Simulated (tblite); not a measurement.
# C5H16BGeN: the cost of one run

Programs: tblite 0.8.0 and PySCF 2.14.0, with density-fitted response routines of our own. Each step states its level of theory. These are calculated values for one molecule in the gas phase, unless marked as measured. Atoms are numbered from 0 throughout.

## (1) The starting structure

24 atoms, charge 0, multiplicity 1; geometry from: force field or distance geometry start.

Bonds of the start (Å): B0–N1 1.54, N1–C2 1.49, C2–C3 1.52, C3–Ge4 1.95, Ge4–C5 1.95, C2–C6 1.53, C6–C7 1.53, C7–C2 1.53, B0–H8 1.20, B0–H9 1.19, B0–H10 1.20, N1–H11 1.03, N1–H12 1.04, C3–H13 1.11, C3–H14 1.12, Ge4–H15 1.55, Ge4–H16 1.55, C5–H17 1.11, C5–H18 1.10, C5–H19 1.12, C6–H20 1.12, C6–H21 1.11, C7–H22 1.10, C7–H23 1.09.

## (2) Relaxing the molecule with GFN2-xTB

Job settings and geometry (Å):

```
{"job": {"kind": "relax", "xc": "GFN2-xTB", "basis": "xTB"}, "charge": 0, "multiplicity": 1}
B     -2.207600    -1.385300    -0.334500
N     -1.245600    -0.340500    -0.939400
C     -0.567700     0.455300     0.122300
C      0.345300    -0.231000     1.132300
Ge     1.827000    -1.163400     0.275500
C      2.779900     0.061900    -0.903500
C     -1.359100     1.677300     0.604500
C     -0.154500     1.866300    -0.312100
H     -2.919000    -0.875600     0.481400
H     -1.613200    -2.278300     0.173600
H     -2.901400    -1.836400    -1.202400
H     -1.788900     0.257400    -1.585700
H     -0.522300    -0.843400    -1.483400
H      0.782300     0.496200     1.850100
H     -0.237200    -0.964400     1.737800
H      1.285900    -2.353300    -0.549100
H      2.798500    -1.695100     1.354600
H      3.658400    -0.462600    -1.342500
H      2.108900     0.405900    -1.706400
H      3.135800     0.940000    -0.308300
H     -1.170400     1.988200     1.662400
H     -2.339000     1.855900     0.114800
H     -0.430500     2.164400    -1.338200
H      0.722700     2.280100     0.193800
```

The run is started by

```console
> OMP_NUM_THREADS=1 python probes_run.py task.json out
```

One launch serves the whole session: the jobs run in the order shown.

Q: Estimate the wall time and peak memory of this first job on 1 thread of Arm Neoverse N1, shared host.

About 1.1 s, with a peak of 0.18 GiB.
